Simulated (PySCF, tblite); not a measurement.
**C₆H₁₅BGe: geometry, infrared bands and NMR shifts**

Wanted: the infrared bands and NMR shifts of C₆H₁₅BGe (`B[C@H]1CC[CH2][GeH2][CH2]C1`), by calculation.

The runs use tblite 0.8.0 and PySCF 2.14.0, with density-fitted response routines of our own; the level of theory stands in each step. All values are computed, except where a source is named. Atoms are numbered from 0 throughout.

## 1. Starting geometry

23 atoms, charge 0, multiplicity 1; geometry from: force field or distance geometry start.

Bonds of the start (Å): B0–C1 1.57, C1–C2 1.50, C2–C3 1.49, C3–C4 1.52, C4–Ge5 1.94, Ge5–C6 1.95, C6–C7 1.48, C7–C1 1.50, B0–H8 1.17, B0–H9 1.20, C1–H10 1.12, C2–H11 1.13, C2–H12 1.11, C3–H13 1.11, C3–H14 1.12, C4–H15 1.12, C4–H16 1.11, Ge5–H17 1.56, Ge5–H18 1.55, C6–H19 1.12, C6–H20 1.10, C7–H21 1.12, C7–H22 1.11.

## 2. Relaxing the molecule with GFN2-xTB

The job: settings as JSON, then the geometry in Å.

```
{"job": {"kind": "relax", "xc": "GFN2-xTB", "basis": "xTB"}, "charge": 0, "multiplicity": 1}
B     -2.107700    -0.777800     0.716700
C     -1.303500    -0.459900    -0.596100
C     -0.996500     1.008500    -0.669700
C     -0.158000     1.540300     0.444300
C      1.278200     1.529000    -0.044200
Ge     2.137600    -0.130100     0.459700
C      0.785900    -1.528400     0.366100
C     -0.102700    -1.337000    -0.806900
H     -1.719800    -1.329300     1.670500
H     -3.248500    -0.394300     0.763700
H     -1.998000    -0.680800    -1.440200
H     -1.983500     1.558200    -0.615200
H     -0.588400     1.280100    -1.662100
H     -0.485700     2.583100     0.642800
H     -0.258400     0.954100     1.390300
H      1.797900     2.393800     0.445400
H      1.284000     1.616600    -1.154200
H      2.761200    -0.052500     1.883200
H      3.224900    -0.445200    -0.599600
H      1.326300    -2.508700     0.283000
H      0.278500    -1.549300     1.345800
H      0.494400    -0.904700    -1.645700
H     -0.423000    -2.338800    -1.167500
```

Command:

```bash
> OMP_NUM_THREADS=1 python probes_run.py task.json out
```

This one command runs all jobs of the session in turn.

The program printed:

```text
step      E/eV     max force
  0    -642.27257    2.532
  1    -642.52718    0.788
  2    -642.58950    0.574
  3    -642.64527    0.480
  4    -642.67512    0.353
  5    -642.69442    0.305
  6    -642.71067    0.325
  7    -642.72351    0.275
  8    -642.73239    0.206
  9    -642.73884    0.173
 10    -642.74522    0.193
 11    -642.75268    0.243
 12    -642.76038    0.196
 13    -642.76657    0.160
 14    -642.77095    0.171
 15    -642.77462    0.157
 16    -642.77856    0.134
 17    -642.78283    0.157
 18    -642.78683    0.129
 19    -642.79016    0.101
 20    -642.79310    0.121
 21    -642.79617    0.143
 22    -642.79943    0.145
 23    -642.80279    0.124
 24    -642.80638    0.125
 25    -642.81038    0.155
 26    -642.81460    0.147
 27    -642.81869    0.145
 28    -642.82266    0.132
 29    -642.82725    0.148
 30    -642.83337    0.196
 31    -642.84089    0.232
 32    -642.84868    0.228
 33    -642.85618    0.212
 34    -642.86266    0.246
 35    -642.86362    0.247
 36    -642.87259    0.182
 37    -642.87665    0.198
 38    -642.88153    0.103
 39    -642.88421    0.122
 40    -642.88762    0.169
 41    -642.89054    0.120
 42    -642.89284    0.151
 43    -642.89523    0.101
 44    -642.89787    0.136
 45    -642.90049    0.149
 46    -642.90269    0.123
 47    -642.90531    0.081
 48    -642.90713    0.091
 49    -642.90857    0.106
 50    -642.90977    0.090
 51    -642.91097    0.077
 52    -642.91211    0.079
 53    -642.91308    0.082
 54    -642.91379    0.092
 55    -642.91437    0.051
 56    -642.91491    0.045
 57    -642.91556    0.065
 58    -642.91607    0.070
 59    -642.91662    0.059
 60    -642.91701    0.042
 61    -642.91730    0.031
 62    -642.91750    0.027
 63    -642.91764    0.022
 64    -642.91774    0.021
 65    -642.91783    0.019
 66    -642.91791    0.024
 67    -642.91800    0.028
 68    -642.91809    0.030
 69    -642.91818    0.027
 70    -642.91826    0.019
 71    -642.91833    0.016
 72    -642.91838    0.015
 73    -642.91843    0.017
 74    -642.91849    0.017
 75    -642.91856    0.019
 76    -642.91863    0.019
 77    -642.91870    0.018
 78    -642.91876    0.018
 79    -642.91884    0.020
 80    -642.91893    0.022
 81    -642.91906    0.028
 82    -642.91922    0.030
 83    -642.91944    0.048
 84    -642.91974    0.061
 85    -642.92011    0.058
 86    -642.92049    0.041
 87    -642.92084    0.039
 88    -642.92119    0.052
 89    -642.92157    0.061
 90    -642.92194    0.046
 91    -642.92223    0.035
 92    -642.92249    0.034
 93    -642.92286    0.065
 94    -642.92355    0.100
 95    -642.92466    0.117
 96    -642.92546    0.125
 97    -642.92705    0.077
 98    -642.92806    0.065
 99    -642.92944    0.103
100    -642.93035    0.083
101    -642.93225    0.069
102    -642.93228    0.117
103    -642.93365    0.056
104    -642.93403    0.062
105    -642.93520    0.065
106    -642.93602    0.069
107    -642.93727    0.079
108    -642.93842    0.071
109    -642.93945    0.060
110    -642.94013    0.082
111    -642.94083    0.067
112    -642.94161    0.049
113    -642.94235    0.057
114    -642.94312    0.053
115    -642.94372    0.048
116    -642.94413    0.044
117    -642.94446    0.036
118    -642.94480    0.032
119    -642.94515    0.044
120    -642.94544    0.042
121    -642.94568    0.032
122    -642.94592    0.032
123    -642.94618    0.029
124    -642.94642    0.028
125    -642.94657    0.022
126    -642.94667    0.018
127    -642.94674    0.014
128    -642.94683    0.017
129    -642.94691    0.018
130    -642.94698    0.017
131    -642.94704    0.016
132    -642.94709    0.015
133    -642.94713    0.010
134    -642.94716    0.010
```

Relaxation path: (not every step is listed)

```csv
step,energy from step 0 (eV),largest force (eV/Å)
0,0.0000,2.5316
1,-0.2546,0.7882
2,-0.3169,0.5740
3,-0.3727,0.4797
4,-0.4026,0.3533
5,-0.4219,0.3051
6,-0.4381,0.3251
7,-0.4509,0.2749
8,-0.4598,0.2062
20,-0.5205,0.1206
32,-0.5761,0.2276
44,-0.6253,0.1355
56,-0.6423,0.0452
68,-0.6455,0.0304
80,-0.6464,0.0220
92,-0.6499,0.0342
104,-0.6615,0.0618
116,-0.6716,0.0438
128,-0.6743,0.0173
129,-0.6743,0.0181
130,-0.6744,0.0169
131,-0.6745,0.0157
132,-0.6745,0.0153
133,-0.6746,0.0105
134,-0.6746,0.0102
```

Distances of close pairs at the start and the end, largest changes first:

```csv
bond,before (Å),after (Å),change (Å)
C4–Ge5,1.935,1.986,+0.051
Ge5–H17,1.556,1.511,-0.045
C2–C3,1.492,1.537,+0.045
C6–C7,1.484,1.526,+0.042
C2–H11,1.131,1.092,-0.039
Ge5–H18,1.550,1.512,-0.038
C1–C2,1.502,1.539,+0.037
B0–H9,1.204,1.169,-0.035
```

The next job starts from the end point, and lists it.

## 3. Vibrational analysis with GFN2-xTB

The job: settings as JSON, then the geometry in Å.

```
{"job": {"kind": "ir", "xc": "GFN2-xTB", "basis": "xTB"}, "charge": 0, "multiplicity": 1}
B     -2.240927    -0.695704     0.693460
C     -1.303969    -0.536336    -0.561364
C     -0.824303     0.902223    -0.826643
C     -0.246778     1.613657     0.407324
C      1.271472     1.741941     0.367387
Ge     2.151446    -0.025123     0.149329
C      0.870938    -1.510485     0.410710
C     -0.188400    -1.584864    -0.685359
H     -2.311534    -1.718007     1.257100
H     -2.937861     0.186148     1.015887
H     -2.003405    -0.773639    -1.383780
H     -1.679163     1.477102    -1.189692
H     -0.074002     0.899696    -1.624329
H     -0.679034     2.615187     0.486504
H     -0.543715     1.065778     1.304481
H      1.620373     2.213530     1.287465
H      1.559990     2.398974    -0.454186
H      3.319469    -0.161853     1.098303
H      2.760798    -0.152939    -1.228473
H      1.437899    -2.444226     0.417813
H      0.387711    -1.426162     1.385440
H      0.303956    -1.484541    -1.659198
H     -0.655715    -2.573373    -0.658102
```

The program printed:

```text
mode    cm-1     km/mol
  1      70.1      0.53
  2     108.4      0.45
  3     163.8      0.36
  4     187.3      2.21
  5     206.2      1.41
  6     231.7      2.09
  7     284.8      1.13
  8     361.3      7.73
  9     378.1      4.81
 10     389.5     11.65
 11     422.2     30.10
 12     541.9      6.11
 13     554.7      2.14
 14     568.0      6.05
 15     615.0     11.17
 16     656.7    233.49
 17     734.3     65.34
 18     771.1     27.56
 19     794.6     69.29
 20     817.5     28.07
 21     832.4    119.05
 22     854.7    219.04
 23     876.7     62.82
 24     919.8     17.11
 25     949.7     21.65
 26     966.2     10.62
 27    1001.2     20.53
 28    1052.4      0.53
 29    1078.8     11.39
 30    1109.3      6.18
 31    1133.2      2.25
 32    1145.6      6.54
 33    1184.3     10.92
 34    1192.5     43.85
 35    1199.9      5.96
 36    1223.7     11.43
 37    1264.2      4.41
 38    1273.6      1.03
 39    1285.8      0.17
 40    1299.0      8.43
 41    1334.2      1.21
 42    1350.1      5.05
 43    1363.3      2.00
 44    1454.9      0.41
 45    1465.8      0.99
 46    1481.3      2.38
 47    1497.8      1.80
 48    1502.7      0.60
 49    1900.4    358.82
 50    1967.8    559.40
 51    2639.6     94.66
 52    2670.6    132.92
 53    2820.0     47.84
 54    2917.2     29.31
 55    2928.6     62.37
 56    2942.4     58.48
 57    2943.6     14.76
 58    2955.1     82.28
 59    2955.9     23.59
 60    2964.4      5.96
 61    2970.7    114.99
 62    2971.2     43.59
 63    2975.6     83.56
```

Hardware: 1 thread of Arm Neoverse N1, shared host.

Which atoms move in the most intense modes:

```csv
cm⁻¹,km/mol,atoms
657,233.5,"H17 46 %, H18 15 %"
832,119.0,"H9 24 %, H8 24 %, B0 18 %"
855,219.0,"H18 49 %, H17 46 %"
1900,358.8,"H18 53 %, H17 46 %"
1968,559.4,"H17 53 %, H18 46 %"
2640,94.7,"H8 53 %, H9 43 %"
2671,132.9,"H9 49 %, H8 40 %, B0 11 %"
2971,115.0,"H14 50 %, H16 20 %, H20 16 %"
```

## 4. Nuclear shieldings: PBE0/pcSseg-1

The job, as its differences from that of step 3:

```diff
@@ -1,2 +1,2 @@
-{"job": {"kind": "ir", "xc": "GFN2-xTB", "basis": "xTB"}, "charge": 0, "multiplicity": 1}
+{"job": {"kind": "nmr", "xc": "PBE0", "basis": "pcSseg-1"}, "charge": 0, "multiplicity": 1}
 B     -2.240927    -0.695704     0.693460
```

Method: GIAO PBE0/pcSseg-1 NMR shielding, non-relativistic, gas phase.

The program printed:

```text
coarse grid: 80760 points
cycle   1  E = -2338.5491523225  dE = -2.167e-02  |g| = 9.374e-01  |ddm| = 4.228e+00
cycle   2  E = -2338.5042208255  dE =  4.493e-02  |g| = 9.975e-01  |ddm| = 1.156e+00
cycle   3  E = -2338.6388840746  dE = -1.347e-01  |g| = 1.089e-01  |ddm| = 7.595e-01
cycle   4  E = -2338.6414145623  dE = -2.530e-03  |g| = 3.908e-02  |ddm| = 1.335e-01
cycle   5  E = -2338.6417237661  dE = -3.092e-04  |g| = 6.376e-03  |ddm| = 3.866e-02
cycle   6  E = -2338.6417317203  dE = -7.954e-06  |g| = 9.459e-04  |ddm| = 7.117e-03
final grid: 172080 points
cycle   7  E = -2338.6416241800  dE = -3.956e-07  |g| = 8.471e-04  |ddm| = 4.618e-03
cycle   8  E = -2338.6416241259  dE =  5.408e-08  |g| = 9.991e-04  |ddm| = 1.785e-03
cycle   9  E = -2338.6416243613  dE = -2.354e-07  |g| = 1.164e-04  |ddm| = 9.427e-04
cycle  10  E = -2338.6416243649  dE = -3.558e-09  |g| = 1.553e-05  |ddm| = 1.408e-04
cycle  11  E = -2338.6416243649  dE = -2.774e-11  |g| = 6.506e-06  |ddm| = 1.730e-05
converged SCF energy = -2338.6416243649

GIAO shielding tensors (ppm)
atom      isotropic    diamagn.    paramagn.     s11        s22        s33       span
  0 B        6.382     192.195    -185.813    -78.233    -26.688    124.065    202.298
  1 C      130.608     248.581    -117.974     96.514    131.320    163.989     67.475
  2 C      146.650     247.584    -100.934    132.329    150.098    157.523     25.193
  3 C      149.975     247.911     -97.936    131.688    149.749    168.488     36.800
  4 C      170.849     248.499     -77.651    155.043    168.288    189.214     34.172
  5 Ge    1462.381    2753.634   -1291.253   1345.534   1442.802   1598.805    253.271
  6 C      170.071     249.417     -79.346    155.168    163.521    191.525     36.357
  7 C      146.450     245.640     -99.190    133.919    149.341    156.090     22.170
  8 H       23.446      30.057      -6.610     14.056     26.472     29.812     15.756
  9 H       23.406      30.050      -6.644     14.113     26.188     29.917     15.804
 10 H       30.296      30.462      -0.166     23.017     31.046     36.826     13.809
 11 H       28.763      31.475      -2.713     23.492     27.865     34.931     11.439
 12 H       30.714      32.280      -1.566     28.493     30.382     33.266      4.773
 13 H       29.030      30.519      -1.489     23.084     28.234     35.771     12.688
 14 H       31.057      32.563      -1.506     28.512     29.667     34.991      6.479
 15 H       30.532      29.422       1.110     24.301     28.378     38.917     14.616
 16 H       30.609      30.000       0.610     25.625     28.495     37.708     12.082
 17 H       27.640      28.796      -1.156     20.766     22.153     40.001     19.235
 18 H       27.771      29.377      -1.607     21.975     22.388     38.949     16.974
 19 H       30.314      29.817       0.498     23.971     28.509     38.463     14.492
 20 H       30.877      31.387      -0.510     27.224     28.627     36.781      9.556
 21 H       29.969      31.157      -1.188     26.678     28.592     34.636      7.958
 22 H       28.839      30.519      -1.679     23.356     27.326     35.836     12.480
```

It took 1.7 min on 1 thread of Arm Neoverse N1, shared host; peak memory 1 GiB.

Shifts follow as δ = σ(reference) − σ, with reference shieldings (ppm) from runs at the same level and on the same kind of geometry: ¹H TMS 31.72, ¹³C TMS 186.9, ¹¹B BF3·OEt2 100.1, ⁷³Ge GeMe4 1331. The references are single molecules in the gas phase. Atoms listed in one row are averaged.

```csv
atoms,environment,σ (ppm),δ (ppm)
C1,sp3 CH bonded to B,130.6,56.3
C7,sp3 CH2 in a ring,146.5,40.5
C2,sp3 CH2 in a ring,146.7,40.3
C3,sp3 CH2 in a ring,150.0,37.0
C6,sp3 CH2 bonded to Ge,170.1,16.9
C4,sp3 CH2 bonded to Ge,170.8,16.1
"H8, H9",hydrogen on a boron bonded to C,23.43,8.29
H17,"hydrogen on a germanium bonded to 2 C, in a 7-membered ring",27.64,4.08
H18,"hydrogen on a germanium bonded to 2 C, in a 7-membered ring",27.77,3.95
H11,hydrogen on an sp3 CH2 in a ring,28.76,2.95
H22,hydrogen on an sp3 CH2 in a ring,28.84,2.88
H13,hydrogen on an sp3 CH2 in a ring,29.03,2.69
H21,hydrogen on an sp3 CH2 in a ring,29.97,1.75
H10,hydrogen on an sp3 CH bonded to B,30.30,1.42
H19,hydrogen on an sp3 CH2 bonded to Ge,30.31,1.40
H15,hydrogen on an sp3 CH2 bonded to Ge,30.53,1.19
H16,hydrogen on an sp3 CH2 bonded to Ge,30.61,1.11
H12,hydrogen on an sp3 CH2 in a ring,30.71,1.00
H20,hydrogen on an sp3 CH2 bonded to Ge,30.88,0.84
H14,hydrogen on an sp3 CH2 in a ring,31.06,0.66
B0,"boron bonded to C, 2 H",6.4,93.7
Ge5,"germanium bonded to 2 C, 2 H, in a 7-membered ring",1462,-131
```

Charges from the same density, by scheme (e):

```csv
atoms,Mulliken,IAO,Hirshfeld,ESP fit
B0,0.20,0.05,0.15,0.35
C1,-0.49,-0.24,-0.09,-0.02
C2,-0.17,-0.25,-0.07,-0.14
C3,-0.21,-0.24,-0.07,0.06
C4,-0.47,-0.49,-0.15,-0.24
Ge5,0.39,0.60,0.33,0.35
C6,-0.47,-0.50,-0.15,-0.26
C7,-0.14,-0.24,-0.07,-0.06
```

Mayer bond orders: B0–C1 0.97, C1–C2 1.03, C2–C3 0.99, C3–C4 1.04, C4–Ge5 0.94, Ge5–C6 0.94, C6–C7 1.02, C7–C1 1.04.

Ring of atoms C1, C2, C3, C4, Ge5, C6, C7: NICS(0) -2.6, NICS(1) -2.5, NICS(1)zz 4.0 ppm (means of both faces).

## 5. Summary of results

| quantity | value |
| --- | --- |
| strongest single infrared mode (GFN2-xTB) | 1968 cm⁻¹, 559 km/mol |
| zero-point energy (GFN2-xTB) | 119.6 kcal/mol |
| ¹³C shifts against TMS (PBE0/pcSseg-1) | 56.3, 40.5, 40.3, 37.0, 16.9, 16.1 ppm |
| ¹H shifts against TMS (PBE0/pcSseg-1, means over atoms taken as alike) | 8.29, 4.08, 3.95, 2.95, 2.88, 2.69, 1.75, 1.42, 1.40, 1.19, 1.11, 1.00, 0.84, 0.66 ppm |
| ¹¹B shifts against BF3·OEt2 (PBE0/pcSseg-1) | 93.7 ppm |
| ⁷³Ge shifts against GeMe4 (PBE0/pcSseg-1) | -131 ppm |

**Reading.** Over 134 steps the energy fell by 0.675 eV; of the close pairs, C4–Ge5 changed most, 1.935 to 1.986 Å. No mode is imaginary among the 63: a minimum at this level. The strongest single mode, at 1968 cm⁻¹, moves mainly H17 and H18. GFN2-xTB is a fitted tight-binding method: band positions and strengths are rough. Its intensities can rank the bands wrongly. At PBE0/pcSseg-1: The widest tensor belongs to Ge5: span 253 ppm, with a paramagnetic part of -1291 ppm. Spin-orbit coupling is left out, which matters for shieldings and couplings at and beside the heavy atoms.
